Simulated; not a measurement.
# HF: one candidate structure

Where does HF go from the start given, wurtzite type (P6_3mc, No. 186)?

Method: DFT PBE, scalar-relativistic, plane waves, PAW.

2 further runs of the same task are left out: 2 set aside as unsound or not needed.

## 1. The starting structure

It takes space group P6_3mc (No. 186, hexagonal). Conventional cell: a = 3.080 Å, b = 3.080 Å, c = 4.932 Å, α = 90.00°, β = 90.00°, γ = 120.00°. H (site symmetry 3m) is surrounded by 4 F at 1.87 to 1.88 Å. Around F (site symmetry 3m) lie 4 H at 1.87 to 1.88 Å.

Structure file:

```xyz
4
Lattice="3.0799 0.0000 0.0000 -1.5399 2.6672 0.0000 0.0000 0.0000 4.9323" Properties=species:S:1:pos:R:3 pbc="T T T"
H     0.0000    1.7782    0.0000
H     1.5399    0.8891    2.4661
F     0.0000    1.7782    1.8846
F     1.5399    0.8891    4.3508
```

This is candidate A: wurtzite type (P6_3mc, No. 186).

## 2. A first look at the start (candidate A)

Contents of input.yaml:

```yaml
crystal:
  lattice:
    - [3.0798635613, 0.0, 0.0]
    - [-1.5399317806, 2.6672400843, 0.0]
    - [0.0, 0.0, 4.9322952836]
  atoms:
    - { symbol: H, position: [0.3333333333, 0.6666666667, 0.0] }
    - { symbol: H, position: [0.6666666667, 0.3333333333, 0.5] }
    - { symbol: F, position: [0.3333333333, 0.6666666667, 0.3821] }
    - { symbol: F, position: [0.6666666667, 0.3333333333, 0.8821] }
basis:
  ecutwfc: 420
kpoints:
  mp_grid: { grid: [6, 6, 4] }
hamiltonian:
  xc: pbe
scf:
  occupations: { method: gaussian, width: 0.1 }
  lower_state_search: "off"
output:
  forces: true
  stress: true
  eigenvalues: true
```

Run with:

```console
$ dft run input.yaml --threads 1 --pin off --max-ram 2560MiB --backend cpu --events-out ev --progress --plain --runs-dir out
```

Output, shortened:

```text
Warning: RAYON_NUM_THREADS=1 ignored (pool sized by the plan → 1); use --threads N
[...]
Pseudopotentials: kind: paw
Pseudopotential: H, paw, valence charge 1, recommended cutoff 420 eV (normal), H.paw
Pseudopotential: F, paw, valence charge 7, recommended cutoff 420 eV (normal), F.paw
Functional definition: PBE
[...]
Crystal: 4 atoms, lattice volume = 40.518 Å³
Basis set: ecut = 420 eV, 785 PW (Γ), exchange–correlation on 48×48×72 points (8 copies of the dense FFT grid, shifted against one another)
Bands: 12, of which v1, the nominal top of the filled ones, is band 8 counted from 1 (7 counted from 0)
Symmetry: 12 space group operations
Space group: P63mc (ITA 186), of the structure as read, at distance tolerance 3.4e-5 Å
[...]
SCF converged after 6 iterations
Free energy (F): -1643.858208 eV
[...]
E sigma→0 (E₀):  -1643.858208 eV
Fermi energy:    -2.418039 eV
[...]
--- Forces (eV/Å), atoms counted from 1 ---
  atom   1  H      0.00000000     0.00000000     0.03892429
  atom   2  H     -0.00000000    -0.00000000     0.03892429
  atom   3  F      0.00000000    -0.00000000    -0.03892043
  atom   4  F     -0.00000000     0.00000000    -0.03892043
[...]
--- Stress (GPa, compression-positive) ---
      -24.809103       0.000000       0.000000
        0.000000     -24.809103       0.000000
        0.000000       0.000000     -22.301035
  P = ⅓ Tr σ = -23.9731 GPa (-239.731 kbar)
--- Band table (eV; the first three rows and the last of 21) ---
  k-point 0: bands = ["-23.1430", "-22.7247", "-6.1473", "-3.7045", "-3.7045", "-3.4955", "-3.4955", "-3.4223", "-1.4137", "1.2513", "10.3157", "13.0182"]
[...]
```

Wall time 1.1 s (1 thread of Arm Neoverse V1, shared host); peak memory 0.26 GiB.

From the probe: pressure -24.0 GPa, largest force 0.04 eV/Å, gap on this mesh 2.01 eV. Stress or forces are large, so a loose relaxation on a coarse mesh comes first.

(Continued in part 2 of 4.)
